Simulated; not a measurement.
# ZnGaC4N4: one candidate of a structure search

Aim: relax a trial structure of ZnGaC4N4 and see where it ends.

Method: DFT PBE, scalar-relativistic, plane waves, PAW.

2 further runs of the same task are left out: 1 that didn't finish, 1 set aside as unsound or not needed.

### Step 1. The system as given

Symmetry: P4/mmm, No. 123, tetragonal system. The conventional cell has a = 7.173 Å, b = 7.173 Å, c = 4.360 Å, α = 90.00°, β = 90.00°, γ = 90.00°. Zn (site symmetry 4/mmm) is surrounded by 4 C at 1.92 Å. Around Ga (site symmetry 4/mmm) lie 4 N at 1.99 Å. C (site symmetry m2m) has 1 N at 1.17 Å as nearest neighbours. N (site symmetry m2m) is surrounded by 1 C at 1.17 Å.

Coordinates:

```
CELL_PARAMETERS angstrom
7.17289 0.00000 0.00000
0.00000 7.17289 0.00000
0.00000 0.00000 4.36039
ATOMIC_POSITIONS crystal
Zn 0.00000 0.00000 0.00000
Ga 0.50000 0.50000 0.00000
C 0.18898 0.81102 0.00000
C 0.81102 0.18898 0.00000
C 0.18898 0.18898 0.00000
C 0.81102 0.81102 0.00000
N 0.30432 0.69568 0.00000
N 0.69568 0.30432 0.00000
N 0.30432 0.30432 0.00000
N 0.69568 0.69568 0.00000
```

A structure generator made this guess: stacked square cyanide-bridged sheets (P4/mmm, No. 123). The dimensions are guesses.

### Step 2. A first look at the guess

Contents of input.yaml:

```yaml
crystal:
  lattice:
    - [7.17289119, 0.0, 0.0]
    - [0.0, 7.17289119, 0.0]
    - [0.0, 0.0, 4.36038519]
  atoms:
    - { symbol: Zn, position: [0.0, 0.0, 0.0] }
    - { symbol: Ga, position: [0.5, 0.5, 0.0] }
    - { symbol: C, position: [0.18897871, 0.81102129, 0.0] }
    - { symbol: C, position: [0.81102129, 0.18897871, 0.0] }
    - { symbol: C, position: [0.18897871, 0.18897871, 0.0] }
    - { symbol: C, position: [0.81102129, 0.81102129, 0.0] }
    - { symbol: "N", position: [0.30431782, 0.69568218, 0.0] }
    - { symbol: "N", position: [0.69568218, 0.30431782, 0.0] }
    - { symbol: "N", position: [0.30431782, 0.30431782, 0.0] }
    - { symbol: "N", position: [0.69568218, 0.69568218, 0.0] }
basis:
  ecutwfc: 420
kpoints:
  mp_grid: { grid: [4, 4, 4] }
hamiltonian:
  xc: pbe
scf:
  occupations: { method: gaussian, width: 0.1 }
  lower_state_search: "off"
output:
  forces: true
  stress: true
  eigenvalues: true
```

Launch:

```bash
$ dft run input.yaml --threads 1 --pin off --max-ram 2560MiB --backend cpu --events-out ev --progress --plain --runs-dir out
```

What it wrote (excerpt; [...] marks lines left out):

```text
Warning: RAYON_NUM_THREADS=1 ignored (pool sized by the plan → 1); use --threads N
[...]
Pseudopotentials: kind: paw
Pseudopotential: Zn, paw, valence charge 12, recommended cutoff 420 eV (normal), Zn.paw
Pseudopotential: Ga, paw, valence charge 13, recommended cutoff 420 eV (normal), Ga.paw
Pseudopotential: C, paw, valence charge 4, recommended cutoff 420 eV (normal), C.paw
Pseudopotential: N, paw, valence charge 5, recommended cutoff 420 eV (normal), N.paw
Functional definition: PBE
[...]
Crystal: 10 atoms, lattice volume = 224.343 Å³
Basis set: ecut = 420 eV, 4379 PW (Γ), exchange–correlation on 96×96×60 points (8 copies of the dense FFT grid, shifted against one another)
[...]
Entropy (-TS):   -0.011627 eV (-1.163 meV/atom)
Fermi energy:    1.710715 eV
[...]
--- Forces (eV/Å), atoms counted from 1 ---
  atom   1  Zn    -0.00000000     0.00000000     0.00000000
  atom   2  Ga     0.00000000    -0.00000000     0.00000000
  atom   3  C      1.49626611    -1.49626611     0.00000000
  atom   4  C     -1.49626611     1.49626611     0.00000000
  atom   5  C      1.49626611     1.49626611     0.00000000
  atom   6  C     -1.49626611    -1.49626611     0.00000000
  atom   7  N      0.72017419    -0.72017419     0.00000000
  atom   8  N     -0.72017419     0.72017419     0.00000000
[...]
--- Stress (GPa, compression-positive) ---
        6.239435       0.000000       0.000000
        0.000000       6.239435       0.000000
        0.000000       0.000000      -0.899499
  P = ⅓ Tr σ = 3.8598 GPa (38.598 kbar)
--- Band table (eV; the first three rows and the last of 18) ---
[...]
```

Run time: 9.3 s. Hardware: 1 thread of Arm Neoverse V2, shared host; peak memory 0.49 GiB.

From the probe: pressure 3.9 GPa, largest force 2.12 eV/Å, gap on this mesh none (metal). A guess like this is first relaxed loosely on the coarse mesh.

### Step 3. Spin check on a coarse mesh

Contents of input.yaml:

```yaml
crystal:
  lattice:
    - [7.17289119, 0.0, 0.0]
    - [0.0, 7.17289119, 0.0]
    - [0.0, 0.0, 4.36038519]
  atoms:
    - { symbol: Zn, position: [0.0, 0.0, 0.0] }
    - { symbol: Ga, position: [0.5, 0.5, 0.0] }
    - { symbol: C, position: [0.18897871, 0.81102129, 0.0], spin: 1.0 }
    - { symbol: C, position: [0.81102129, 0.18897871, 0.0], spin: 1.0 }
    - { symbol: C, position: [0.18897871, 0.18897871, 0.0], spin: 1.0 }
    - { symbol: C, position: [0.81102129, 0.81102129, 0.0], spin: 1.0 }
    - { symbol: "N", position: [0.30431782, 0.69568218, 0.0], spin: 1.0 }
    - { symbol: "N", position: [0.69568218, 0.30431782, 0.0], spin: 1.0 }
    - { symbol: "N", position: [0.30431782, 0.30431782, 0.0], spin: 1.0 }
    - { symbol: "N", position: [0.69568218, 0.69568218, 0.0], spin: 1.0 }
basis:
  ecutwfc: 420
kpoints:
  mp_grid: { grid: [4, 4, 4] }
hamiltonian:
  xc: pbe
scf:
  occupations: { method: gaussian, width: 0.1 }
  lower_state_search: "off"
output:
  forces: true
  stress: true
  eigenvalues: true
  populations: true
magnetization:
  spin_polarized: true
```

Launch:

```bash
$ dft run input.yaml --threads 1 --pin off --max-ram 2560MiB --backend cpu --events-out ev --progress --plain --runs-dir out
```

What it wrote (excerpt; [...] marks lines left out):

```text
[...]
SCF converged after 25 iterations
Magnetization: 0.0000 μB (30.5000 up, 30.5000 down)
Absolute magnetization: 0.0000 μB (∫|ρ↑−ρ↓|, with the PAW one-centre terms)
Spin contamination: 0.0000 ħ² per cell (⟨S²⟩ above its minimum at these occupations)
[...]
Free energy (F): -9635.024046 eV
[...]
E sigma→0 (E₀):  -9635.018232 eV
Entropy (-TS):   -0.011628 eV (-1.163 meV/atom)
Fermi energy:    1.710760 eV
[...]
--- Löwdin populations: 10 sites ---
  site symbol       q [e]    m [muB]
     0     Zn     10.4749     0.0000
     1     Ga     12.3322     0.0000
     2      C      4.2299     0.0000
     3      C      4.2299     0.0000
     4      C      4.2299     0.0000
     5      C      4.2299     0.0000
     6      N      5.1777    -0.0000
     7      N      5.1777    -0.0000
     8      N      5.1777    -0.0000
     9      N      5.1777    -0.0000
  spilling = 0.009218 (of n_electrons = 61.000000)
```

Run time: 54 s. Hardware: 1 thread of Arm Neoverse V2, shared host; peak memory 0.63 GiB.

Per atom:

```tsv
atom	Löwdin electrons
Zn1	10.47
Ga2	12.33
C3	4.23
C4	4.23
C5	4.23
C6	4.23
N7	5.18
N8	5.18
N9	5.18
N10	5.18
```

The Löwdin counts miss 0.56 of the 61 electrons, which the atomic orbitals do not span, so they are no charges.

The same cell is solved with trial moments on C and N. The largest site moment that stays is 0.00 μB and the cell's total 0.00 μB. The workflow keeps spin only above 0.25 μB on a site, so the next run goes without spin.

(Part 1 of 3 ends here.)
